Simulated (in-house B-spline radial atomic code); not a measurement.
# Hs⁺: excited configurations

Wanted: excitation energies of Hs⁺ as differences of total energies (ΔSCF).

The numbers are computed with in-house B-spline radial atomic code version 1 (scalar-relativistic (spin-free one-electron X2C) M06-2X, spin-polarised, spherical density, exact exchange averaged over the configuration, Fermi nucleus, basis-set limit), except any that are marked as measured or tabulated.

### 1 What is computed

- element: hassium (Z = 108)
- charge: +1
- electrons: 107
- configuration: [Rn] 5f14 6d5 7s2
- Hamiltonian: scalar-relativistic (X2C)
- nucleus: Fermi, rms radius 5.967 fm

Outer shells as boxes (Hund's rule):

[Rn] 5f14 6d5 7s2
```
[Rn] core
5f [↑↓][↑↓][↑↓][↑↓][↑↓][↑↓][↑↓]
6d [↑ ][↑ ][↑ ][↑ ][↑ ]
7s [↑↓]
```

Where spins are not typed, each open shell is filled with up spins first.

### 2 Reference run

Settings of the run:

```ini
Z = 108
electrons = 107.0
configuration = [Rn] 5f14 6d5 7s2
hamiltonian = x2c
method = m062x
spin_polarised = True
nucleus = fermi
rms_radius = 5.966643181944908
mass_number = 269
atomic_mass = 269.133649
speed_of_light = 137.035999084
exact_exchange = averaged over the configuration
```

On the command line:

```sh
> python run_scf.py task.json out
```

task.json lists these runs, among others, and the program works through them in turn.

Main fields of the result record, rounded:

```text
{
  "status": "converged",
  "scf [iteration, energy, orbital gradient]": [
    [1, -42617.5884088, 0.392],
    [2, -42617.6310743, 0.00709],
    [3, -42617.6319391, 0.00321],
    [4, -42617.6320094, 0.00293],
    [5, -42617.6320494, 0.00224],
    [6, -42617.6320679, 0.0018],
    [7, -42617.6320868, 0.00148],
    [8, -42617.6320995, 0.00113],
    [9, -42617.632111, 0.000962],
    [10, -42617.6321149, 0.000699],
    [11, -42617.6321191, 0.000559],
    [12, -42617.6321183, 0.00131],
    [13, -42617.6321191, 0.000983],
    [14, -42617.6321217, 0.000108],
    [15, -42617.6321212, 0.000545],
    [16, -42617.6321217, 0.000314],
    [17, -42617.6321216, 0.000347],
    [18, -42617.6321218, 8.51e-05],
    [19, -42617.6321218, 2.14e-05],
    [20, -42617.6321218, 1.88e-06],
    [21, -42617.6321218, 1.77e-07]
  ],
  "energy [hartree]": {"total": -42617.6321218, "kinetic": 58563.2921946, "nuclear": -115962.271551, "coulomb": 15450.5149961, "exact_exchange": -352.263378579, "xc": -316.904382457},
  "orbitals [hartree, bohr; first row names the columns]": [
    ["name", "occ", "eps", "<r>", "<r^2>", "<1/r>", "r_max"],
    ["1s up", 1.0, -6385.2055, 0.0094669, 0.00013502, 209.7, 0.0046529],
    ["1s down", 1.0, -6385.2062, 0.0094669, 0.00013502, 209.7, 0.0046529],
    ["2s up", 1.0, -1278.8577, 0.042866, 0.002258, 51.871, 0.036548],
    ["2s down", 1.0, -1278.8522, 0.042866, 0.002258, 51.871, 0.036548],
    ["2p up", 3.0, -1001.0926, 0.042424, 0.0022344, 31.125, 0.032263],
    ["2p down", 3.0, -1001.0862, 0.042424, 0.0022344, 31.126, 0.032263],
    ["3s up", 1.0, -340.90215, 0.11385, 0.015024, 17.542, 0.10615],
    ["3s down", 1.0, -340.89878, 0.11385, 0.015024, 17.542, 0.10615],
    ["3p up", 3.0, -265.99662, 0.1214, 0.01725, 12.182, 0.1123],
    ["3p down", 3.0, -265.99363, 0.1214, 0.01725, 12.182, 0.1123],
    ["3d up", 5.0, -210.71329, 0.11316, 0.014966, 10.587, 0.093327],
    ["3d down", 5.0, -210.7081, 0.11316, 0.014967, 10.587, 0.09333],
    ["4s up", 1.0, -96.235295, 0.2449, 0.067961, 7.2579, 0.23555],
    ["4s down", 1.0, -96.228008, 0.2449, 0.067961, 7.2579, 0.23555],
    ["4p up", 3.0, -71.717446, 0.26986, 0.082912, 5.4533, 0.25833],
    ["4p down", 3.0, -71.710243, 0.26986, 0.082913, 5.4533, 0.25833],
    ["4d up", 5.0, -50.883603, 0.28076, 0.090678, 4.7558, 0.26277],
    ["4d down", 5.0, -50.873528, 0.28078, 0.090692, 4.7554, 0.26278],
    ["5s up", 1.0, -24.569399, 0.48771, 0.2665, 3.2704, 0.47166],
    ["5s down", 1.0, -24.557414, 0.48765, 0.26645, 3.2709, 0.47165],
    ["5p up", 3.0, -16.314421, 0.55679, 0.34861, 2.5437, 0.53156],
    ["5p down", 3.0, -16.298487, 0.55672, 0.34854, 2.5441, 0.53157],
    ["4f up", 7.0, -31.785446, 0.26795, 0.082886, 4.3759, 0.22181],
    ["4f down", 7.0, -31.780617, 0.26794, 0.08288, 4.376, 0.22181],
    ["5d up", 5.0, -8.8605297, 0.63966, 0.46446, 2.1065, 0.59152],
    ["5d down", 5.0, -8.8380171, 0.63975, 0.46459, 2.1062, 0.59172],
    ["6s up", 1.0, -4.6096348, 1.0322, 1.1897, 1.3731, 0.95783],
    ["6s down", 1.0, -4.5515489, 1.0229, 1.1654, 1.3858, 0.95579],
    ["6p up", 3.0, -2.4420698, 1.2873, 1.8644, 1.0281, 1.1539],
    ["6p down", 3.0, -2.2984221, 1.2552, 1.7666, 1.0568, 1.1425],
    ["5f up", 7.0, -2.2017701, 0.80616, 0.76445, 1.6185, 0.67189],
    ["5f down", 7.0, -2.1718243, 0.79846, 0.74684, 1.6303, 0.67072],
    ["6d up", 5.0, -0.67578745, 1.9182, 4.2371, 0.66825, 1.5764],
    ["7s up", 1.0, -0.69450274, 2.5339, 7.1954, 0.51102, 2.2501],
    ["7s down", 1.0, -0.55212984, 2.7943, 8.7936, 0.45171, 2.3835]
  ],
  "sum_r [bohr^k]": {"-1": 1158.926, "1": 57.66158, "2": 71.27314}
}
```

It took 2 s on 1 thread, shared host.

Meta-GGA runs start from a PBE run whose iterations are not counted.

### 3 Configuration [Rn] 5f14 6d6 7s1

Changes to the settings of step 2:

```diff
@@ -2,3 +2,3 @@
 electrons = 107.0
-configuration = [Rn] 5f14 6d5 7s2
+configuration = [Rn] 5f14 6d6 7s1
 hamiltonian = x2c
```

Main fields:

```text
{
  "status": "converged",
  "scf [iteration, energy, orbital gradient]": [
    [1, -42617.5297222, 0.392],
    [2, -42617.5710178, 0.00487],
    [3, -42617.5718704, 0.00321],
    [4, -42617.5719482, 0.00293],
    [5, -42617.5719825, 0.00224],
    [6, -42617.5720007, 0.0018],
    [7, -42617.5720177, 0.00149],
    [8, -42617.5720292, 0.00139],
    [9, -42617.5720433, 0.00114],
    [10, -42617.5720471, 0.000644],
    [11, -42617.5720509, 0.000442],
    [12, -42617.5720501, 0.00144],
    [13, -42617.5720542, 0.000359],
    [14, -42617.5720541, 0.00069],
    [15, -42617.5720547, 0.000318],
    [16, -42617.5720537, 0.0008],
    [17, -42617.5720546, 0.000509],
    [18, -42617.5720533, 0.000765],
    [19, -42617.5720548, 0.000233],
    [20, -42617.5720549, 8.09e-05],
    [21, -42617.5720549, 2.54e-05],
    [22, -42617.5720549, 3.48e-06],
    [23, -42617.5720549, 1.7e-06],
    [24, -42617.5720549, 2.09e-07]
  ],
  "energy [hartree]": {"total": -42617.5720549, "kinetic": 58562.4456582, "nuclear": -115967.98656, "coulomb": 15457.1123911, "exact_exchange": -352.193834084, "xc": -316.94971049},
  "orbitals [hartree, bohr; first row names the columns]": [
    ["name", "occ", "eps", "<r>"],
    ["1s up", 1.0, -6385.1459, 0.0094669],
    ["1s down", 1.0, -6385.1449, 0.0094669],
    ["2s up", 1.0, -1278.7921, 0.042866],
    ["2s down", 1.0, -1278.7866, 0.042866],
    ["2p up", 3.0, -1001.0267, 0.042424],
    ["2p down", 3.0, -1001.0216, 0.042424],
    ["3s up", 1.0, -340.83741, 0.11385],
    ["3s down", 1.0, -340.83374, 0.11385],
    ["3p up", 3.0, -265.93194, 0.1214],
    ["3p down", 3.0, -265.92931, 0.1214],
    ["3d up", 5.0, -210.64811, 0.11316],
    ["3d down", 5.0, -210.6439, 0.11316],
    ["4s up", 1.0, -96.170531, 0.2449],
    ["4s down", 1.0, -96.163719, 0.2449],
    ["4p up", 3.0, -71.65274, 0.26986],
    ["4p down", 3.0, -71.6467, 0.26986],
    ["4d up", 5.0, -50.818735, 0.28076],
    ["4d down", 5.0, -50.810585, 0.28078],
    ["5s up", 1.0, -24.504095, 0.48771],
    ["5s down", 1.0, -24.492355, 0.48771],
    ["5p up", 3.0, -16.248874, 0.55678],
    ["5p down", 3.0, -16.235735, 0.55672],
    ["4f up", 7.0, -31.721009, 0.26795],
    ["4f down", 7.0, -31.717027, 0.26794],
    ["5d up", 5.0, -8.7942591, 0.63962],
    ["5d down", 5.0, -8.7762949, 0.63976],
    ["6s up", 1.0, -4.5412257, 1.033],
    ["6s down", 1.0, -4.4947793, 1.0268],
    ["6p up", 3.0, -2.3763387, 1.2914],
    ["6p down", 3.0, -2.2628563, 1.259],
    ["5f up", 7.0, -2.1345379, 0.80636],
    ["5f down", 7.0, -2.1105558, 0.80005],
    ["6d up", 5.0, -0.63089082, 1.9651],
    ["6d down", 1.0, -0.51613883, 2.0917],
    ["7s up", 1.0, -0.67575096, 2.5756]
  ],
  "sum_r [bohr^k]": {"-1": 1158.976, "1": 57.27631, "2": 69.15058},
  "energy_minus_base [hartree]": 0.0600668876
}
```

Run time: 2.2 s. Hardware: 1 thread, shared host.

energy_minus_base is the energy less that of the reference run.

### 4 [Rn] 5f13 6d5 7s2 7d1

Changes to the settings of step 3:

```diff
@@ -2,3 +2,3 @@
 electrons = 107.0
-configuration = [Rn] 5f14 6d6 7s1
+configuration = [Rn] 5f13 6d5 7s2 7d1
 hamiltonian = x2c
```

Main fields:

```text
{
  "status": "converged",
  "warnings": ["states collapsed into the nucleus by a negative tau potential were left out of the aufbau"],
  "scf [iteration, energy, orbital gradient]": [
    [1, -42615.5985565, 0.392],
    [2, -42615.651751, 0.00968],
    [3, -42615.6535564, 0.00653],
    [4, -42615.6540209, 0.00497],
    [5, -42615.6543793, 0.00224],
    [6, -42615.6544498, 0.00175],
    [7, -42615.654274, 0.00326],
    [8, -42615.654501, 0.00149],
    [9, -42615.6545172, 0.000992],
    [10, -42615.6545367, 0.00122],
    [11, -42615.654549, 0.000813],
    [12, -42615.6519001, 0.0105],
    [13, -42615.6545442, 0.00161],
    [14, -42615.6545075, 0.00231],
    [15, -42615.6545189, 0.00237],
    [16, -42615.6545528, 0.000755],
    [17, -42615.6545522, 0.000743],
    [18, -42615.6545543, 0.00035],
    [19, -42615.6545553, 0.000265],
    [20, -42615.6545542, 0.00069],
    [21, -42615.6545557, 0.00021],
    [22, -42615.6545558, 8.89e-05],
    [23, -42615.6545558, 3.68e-05],
    [24, -42615.6545558, 3.77e-05],
    [25, -42615.6545558, 6.39e-06],
    [26, -42615.6545558, 1.49e-05],
    [27, -42615.6545558, 1.93e-06],
    [28, -42615.6545558, 8.04e-07]
  ],
  "energy [hartree]": {"total": -42615.6545558, "kinetic": 58562.9763379, "nuclear": -115904.423388, "coulomb": 15393.8449011, "exact_exchange": -351.504879847, "xc": -316.547526438},
  "orbitals [hartree, bohr; first row names the columns]": [
    ["name", "occ", "eps", "<r>"],
    ["1s up", 1.0, -6385.7512, 0.009467],
    ["1s down", 1.0, -6385.7518, 0.009467],
    ["2s up", 1.0, -1279.4252, 0.042866],
    ["2s down", 1.0, -1279.4179, 0.042866],
    ["2p up", 3.0, -1001.6601, 0.042425],
    ["2p down", 3.0, -1001.6516, 0.042425],
    ["3s up", 1.0, -341.49958, 0.11386],
    ["3s down", 1.0, -341.48667, 0.11385],
    ["3p up", 3.0, -266.59457, 0.12141],
    ["3p down", 3.0, -266.5802, 0.1214],
    ["3d up", 5.0, -211.31066, 0.11316],
    ["3d down", 5.0, -211.29113, 0.11316],
    ["4s up", 1.0, -96.825114, 0.24489],
    ["4s down", 1.0, -96.808157, 0.24489],
    ["4p up", 3.0, -72.304797, 0.26984],
    ["4p down", 3.0, -72.28792, 0.26984],
    ["4d up", 5.0, -51.470373, 0.28073],
    ["4d down", 5.0, -51.449535, 0.28074],
    ["5s up", 1.0, -25.149007, 0.48744],
    ["5s down", 1.0, -25.10625, 0.48726],
    ["5p up", 3.0, -16.885233, 0.55605],
    ["5p down", 3.0, -16.827611, 0.55592],
    ["4f up", 7.0, -32.376392, 0.26789],
    ["4f down", 7.0, -32.354714, 0.26803],
    ["5d up", 5.0, -9.4149002, 0.63735],
    ["5d down", 5.0, -9.3333135, 0.63755],
    ["6s up", 1.0, -5.0532137, 1.0207],
    ["6s down", 1.0, -4.9710352, 1.0123],
    ["6p up", 3.0, -2.8232826, 1.2599],
    ["6p down", 3.0, -2.6534416, 1.2327],
    ["5f up", 7.0, -2.7127009, 0.79207],
    ["5f down", 6.0, -2.6499505, 0.78619],
    ["6d up", 5.0, -0.95038009, 1.776],
    ["7s up", 1.0, -0.88390275, 2.3497],
    ["7s down", 1.0, -0.74303552, 2.614],
    ["7d up", 1.0, -0.19929763, 6.384]
  ],
  "sum_r [bohr^k]": {"-1": 1158.394, "1": 61.7997, "2": 108.0967},
  "energy_minus_base [hartree]": 1.977566
}
```

Run time: 2.6 s. Hardware: 1 thread, shared host.

### 5 [Rn] 5f14 6d5 7s1 8s1

Changes to the settings of step 4:

```diff
@@ -2,3 +2,3 @@
 electrons = 107.0
-configuration = [Rn] 5f13 6d5 7s2 7d1
+configuration = [Rn] 5f14 6d5 7s1 8s1
 hamiltonian = x2c
```

Main fields:

```text
{
  "status": "converged",
  "scf [iteration, energy, orbital gradient]": [
    [1, -42617.1840951, 0.392],
    [2, -42617.2270871, 0.019],
    [3, -42617.2282359, 0.0116],
    [4, -42617.2285034, 0.00687],
    [5, -42617.2286712, 0.00224],
    [6, -42617.2287043, 0.00179],
    [7, -42617.2287211, 0.0015],
    [8, -42617.228733, 0.00139],
    [9, -42617.2287448, 0.00108],
    [10, -42617.22875, 0.000836],
    [11, -42617.2287569, 0.000675],
    [12, -42617.228748, 0.00137],
    [13, -42617.2287561, 0.00102],
    [14, -42617.2286198, 0.00354],
    [15, -42617.2287563, 0.000476],
    [16, -42617.2287578, 0.000373],
    [17, -42617.2287342, 0.00257],
    [18, -42617.2287465, 0.00103],
    [19, -42617.2287593, 0.000212],
    [20, -42617.2287589, 0.000445],
    [21, -42617.228759, 0.000401],
    [22, -42617.2287593, 0.0001],
    [23, -42617.2287593, 8.2e-05],
    [24, -42617.2287593, 9.54e-06],
    [25, -42617.2287593, 3.79e-06],
    [26, -42617.2287593, 1.15e-06],
    [27, -42617.2287593, 3.84e-07]
  ],
  "energy [hartree]": {"total": -42617.2287593, "kinetic": 58562.4936533, "nuclear": -115944.121588, "coulomb": 15433.4516532, "exact_exchange": -352.243996537, "xc": -316.808480941},
  "orbitals [hartree, bohr; first row names the columns]": [
    ["name", "occ", "eps", "<r>"],
    ["1s up", 1.0, -6385.3703, 0.0094669],
    ["1s down", 1.0, -6385.3689, 0.0094669],
    ["2s up", 1.0, -1279.0197, 0.042866],
    ["2s down", 1.0, -1279.0123, 0.042866],
    ["2p up", 3.0, -1001.2543, 0.042424],
    ["2p down", 3.0, -1001.2471, 0.042424],
    ["3s up", 1.0, -341.06387, 0.11385],
    ["3s down", 1.0, -341.05875, 0.11385],
    ["3p up", 3.0, -266.15812, 0.1214],
    ["3p down", 3.0, -266.15427, 0.1214],
    ["3d up", 5.0, -210.87467, 0.11316],
    ["3d down", 5.0, -210.86877, 0.11316],
    ["4s up", 1.0, -96.397292, 0.2449],
    ["4s down", 1.0, -96.38781, 0.2449],
    ["4p up", 3.0, -71.879273, 0.26986],
    ["4p down", 3.0, -71.870688, 0.26986],
    ["4d up", 5.0, -51.045425, 0.28076],
    ["4d down", 5.0, -51.034101, 0.28078],
    ["5s up", 1.0, -24.731835, 0.4877],
    ["5s down", 1.0, -24.715657, 0.4877],
    ["5p up", 3.0, -16.476571, 0.55678],
    ["5p down", 3.0, -16.458257, 0.55672],
    ["4f up", 7.0, -31.947007, 0.26795],
    ["4f down", 7.0, -31.941378, 0.26794],
    ["5d up", 5.0, -9.0227213, 0.63963],
    ["5d down", 5.0, -8.9980281, 0.63973],
    ["6s up", 1.0, -4.7724774, 1.0316],
    ["6s down", 1.0, -4.7035762, 1.0237],
    ["6p up", 3.0, -2.6036441, 1.2858],
    ["6p down", 3.0, -2.4523207, 1.258],
    ["5f up", 7.0, -2.3637587, 0.80601],
    ["5f down", 7.0, -2.3309897, 0.7985],
    ["6d up", 5.0, -0.8262542, 1.8734],
    ["7s up", 1.0, -0.8289539, 2.4318],
    ["8s up", 1.0, -0.24766278, 6.0321]
  ],
  "sum_r [bohr^k]": {"-1": 1158.756, "1": 60.57653, "2": 100.1352},
  "energy_minus_base [hartree]": 0.403362468
}
```

Wall time 2.1 s (1 thread, shared host).

### 6 Configuration [Rn] 5f13 6d5 7s2 8s1

Changes to the settings of step 5:

```diff
@@ -2,3 +2,3 @@
 electrons = 107.0
-configuration = [Rn] 5f14 6d5 7s1 8s1
+configuration = [Rn] 5f13 6d5 7s2 8s1
 hamiltonian = x2c
```

Main fields:

```text
{
  "status": "converged",
  "scf [iteration, energy, orbital gradient]": [
    [1, -42615.6621461, 0.392],
    [2, -42615.7109527, 0.012],
    [3, -42615.7119703, 0.00663],
    [4, -42615.7121674, 0.00385],
    [5, -42615.7122776, 0.00224],
    [6, -42615.7123031, 0.00181],
    [7, -42615.712321, 0.00151],
    [8, -42615.7123354, 0.0013],
    [9, -42615.7123421, 0.00196],
    [10, -42615.7123511, 0.000826],
    [11, -42615.7123565, 0.000596],
    [12, -42615.7123571, 0.000633],
    [13, -42615.7123526, 0.00114],
    [14, -42615.7123577, 0.000387],
    [15, -42615.7123577, 0.000449],
    [16, -42615.712358, 0.000234],
    [17, -42615.7123581, 4.23e-05],
    [18, -42615.7123581, 3.16e-05],
    [19, -42615.7123581, 7.24e-06],
    [20, -42615.7123581, 5.28e-06],
    [21, -42615.7123581, 1.07e-06]
  ],
  "energy [hartree]": {"total": -42615.7123581, "kinetic": 58563.1238176, "nuclear": -115906.482727, "coulomb": 15395.7441143, "exact_exchange": -351.549630871, "xc": -316.547931802},
  "orbitals [hartree, bohr; first row names the columns]": [
    ["name", "occ", "eps", "<r>"],
    ["1s up", 1.0, -6385.7332, 0.009467],
    ["1s down", 1.0, -6385.7335, 0.009467],
    ["2s up", 1.0, -1279.4077, 0.042866],
    ["2s down", 1.0, -1279.4002, 0.042866],
    ["2p up", 3.0, -1001.6424, 0.042425],
    ["2p down", 3.0, -1001.6339, 0.042425],
    ["3s up", 1.0, -341.48212, 0.11386],
    ["3s down", 1.0, -341.46905, 0.11385],
    ["3p up", 3.0, -266.577, 0.12141],
    ["3p down", 3.0, -266.56259, 0.1214],
    ["3d up", 5.0, -211.29308, 0.11316],
    ["3d down", 5.0, -211.27356, 0.11316],
    ["4s up", 1.0, -96.807658, 0.24489],
    ["4s down", 1.0, -96.79053, 0.24489],
    ["4p up", 3.0, -72.287234, 0.26984],
    ["4p down", 3.0, -72.270306, 0.26984],
    ["4d up", 5.0, -51.452774, 0.28074],
    ["4d down", 5.0, -51.431933, 0.28074],
    ["5s up", 1.0, -25.131737, 0.48744],
    ["5s down", 1.0, -25.08866, 0.48726],
    ["5p up", 3.0, -16.867658, 0.55605],
    ["5p down", 3.0, -16.810061, 0.55592],
    ["4f up", 7.0, -32.358804, 0.26789],
    ["4f down", 7.0, -32.337113, 0.26803],
    ["5d up", 5.0, -9.3972121, 0.63735],
    ["5d down", 5.0, -9.315803, 0.63756],
    ["6s up", 1.0, -5.0367637, 1.0206],
    ["6s down", 1.0, -4.9536215, 1.0123],
    ["6p up", 3.0, -2.8065367, 1.2599],
    ["6p down", 3.0, -2.6360776, 1.2327],
    ["5f up", 7.0, -2.6951294, 0.79211],
    ["5f down", 6.0, -2.6325071, 0.78621],
    ["6d up", 5.0, -0.9335386, 1.7792],
    ["7s up", 1.0, -0.87048582, 2.3541],
    ["7s down", 1.0, -0.72850569, 2.6288],
    ["8s up", 1.0, -0.25628929, 5.7727]
  ],
  "sum_r [bohr^k]": {"-1": 1158.413, "1": 61.22428, "2": 100.5651},
  "energy_minus_base [hartree]": 1.91976367
}
```

Wall time 1.9 s (1 thread, shared host).

Radial density 4πr²n(r) and radial functions P(r) = rR(r):

| r (bohr) | 4πr²n | 5f down | 8s up |
| --- | --- | --- | --- |
| 0.00171 | 136.2 | 0.0000 | 0.0277 |
| 0.00280 | 173.1 | 0.0000 | 0.0295 |
| 0.00458 | 189.6 | 0.0000 | 0.0270 |
| 0.00751 | 170.1 | 0.0002 | 0.0164 |
| 0.0123 | 141.7 | 0.0010 | -0.0043 |
| 0.0201 | 176.1 | 0.0052 | -0.0281 |
| 0.0330 | 224.5 | 0.0256 | -0.0301 |
| 0.0541 | 176.1 | 0.1048 | 0.0135 |
| 0.0886 | 218.8 | 0.3254 | 0.0449 |
| 0.145 | 154.9 | 0.6495 | -0.0308 |
| 0.238 | 168.3 | 0.5395 | -0.0349 |
| 0.389 | 70.67 | -0.4660 | 0.0859 |
| 0.638 | 58.68 | -1.2472 | -0.0687 |
| 1.05 | 23.64 | -0.8258 | -0.0630 |
| 1.71 | 7.583 | -0.2188 | 0.1979 |
| 2.81 | 1.569 | -0.0181 | 0.0098 |
| 4.60 | 0.3361 | -0.0002 | -0.5004 |
| 7.53 | 0.1067 | 0.0001 | -0.3263 |
| 12.3 | 0.001749 | 0.0000 | -0.0418 |
| 20.2 | 3.509e-07 | 0.0000 | -0.0004 |

Clear maxima of the radial density (full grid of the record): 0.0046, 0.033, 0.089, 0.24 bohr.

X-ray form factor of the spherical density:

| sinθ/λ (1/Å) | f (electrons) |
| --- | --- |
| 0 | 107.000 |
| 0.1 | 101.635 |
| 0.2 | 92.314 |
| 0.3 | 82.433 |
| 0.4 | 73.697 |
| 0.6 | 59.842 |
| 0.8 | 49.957 |
| 1 | 42.810 |
| 1.4 | 33.126 |
| 1.8 | 26.295 |
| 2.5 | 17.982 |
| 4 | 11.443 |
| 6 | 6.850 |

(Continued in part 2 of 2.)
